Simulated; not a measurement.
**TaRu5: one candidate of a structure search**

Where does this trial cell of TaRu5 go when cell and atoms are let free?

Computed with an electronic-structure code (DFT PBE, scalar-relativistic, plane waves, PAW, unless a step's input says otherwise).

### Step 1. Starting point

It takes space group P4/mmm (No. 123, tetragonal). Conventional cell: a = 2.701 Å, b = 2.701 Å, c = 11.460 Å, α = 90.00°, β = 90.00°, γ = 90.00°. Ta (site symmetry 4/mmm) has 4 Ta at 2.70 Å and 8 Ru at 2.70 Å as nearest neighbours. Around Ru (site symmetry 4mm) lie 12 Ru at 2.70 Å. Around Ru (site symmetry 4mm) lie 8 Ru at 2.70 Å and 4 Ta at 2.70 Å. Ru (site symmetry 4/mmm) is surrounded by 12 Ru at 2.70 Å.

As a file:

```xyz
6
Lattice="2.7011 0.0000 0.0000 0.0000 2.7011 0.0000 0.0000 0.0000 11.4599" Properties=species:S:1:pos:R:3 pbc="T T T"
Ta    0.0000    0.0000    0.0000
Ru    0.0000    0.0000    7.6399
Ru    1.3506    1.3506    9.5499
Ru    1.3506    1.3506    1.9100
Ru    0.0000    0.0000    3.8200
Ru    1.3506    1.3506    5.7299
```


### Step 2. The guess as it stands, on a coarse mesh

The input, input.yaml:

```yaml
crystal:
  lattice:
    - [2.70111748, 0.0, 0.0]
    - [0.0, 2.70111748, 0.0]
    - [0.0, 0.0, 11.45987092]
  atoms:
    - { symbol: Ta, position: [0.0, 0.0, 0.0] }
    - { symbol: Ru, position: [0.0, 0.0, 0.66666667] }
    - { symbol: Ru, position: [0.5, 0.5, 0.83333333] }
    - { symbol: Ru, position: [0.5, 0.5, 0.16666667] }
    - { symbol: Ru, position: [0.0, 0.0, 0.33333333] }
    - { symbol: Ru, position: [0.5, 0.5, 0.5] }
basis:
  ecutwfc: 420
kpoints:
  mp_grid: { grid: [6, 6, 2] }
hamiltonian:
  xc: pbe
scf:
  occupations: { method: gaussian, width: 0.1 }
  lower_state_search: "off"
output:
  forces: true
  stress: true
  eigenvalues: true
```

On the command line:

```sh
> dft run input.yaml --threads 1 --pin off --max-ram 2560MiB --backend cpu --events-out ev --progress --plain --runs-dir out
```

Standard output, shortened:

```text
[...]
SCF converged after 7 iterations
Free energy (F): -39324.883661 eV
[...]
E sigma→0 (E₀):  -39324.865247 eV
Entropy (-TS):   -0.036827 eV (-6.138 meV/atom)
Fermi energy:    23.104037 eV
[...]
--- Forces (eV/Å), atoms counted from 1 ---
  atom   1  Ta     0.00000000     0.00000000     0.00000000
  atom   2  Ru    -0.00000000     0.00000000     0.01669049
  atom   3  Ru    -0.00000000     0.00000000    -1.87669246
  atom   4  Ru     0.00000000     0.00000000     1.87669246
  atom   5  Ru     0.00000000     0.00000000    -0.01669049
  atom   6  Ru     0.00000000    -0.00000000     0.00000000
[...]
--- Stress (GPa, compression-positive) ---
       16.333361      -0.000000       0.000000
       -0.000000      16.333361       0.000000
        0.000000       0.000000      11.108538
  P = ⅓ Tr σ = 14.5918 GPa (145.918 kbar)
--- Band table (eV; the first three rows and the last of 20) ---
[...]
```

It took 5.4 s on 1 thread of AMD EPYC 7R43 (Zen 3), shared host; peak memory 0.43 GiB.

From the probe: pressure 14.6 GPa, largest force 1.88 eV/Å, gap on this mesh none (metal). A guess like this is first relaxed loosely on the coarse mesh.

[end of part 1 of 4]
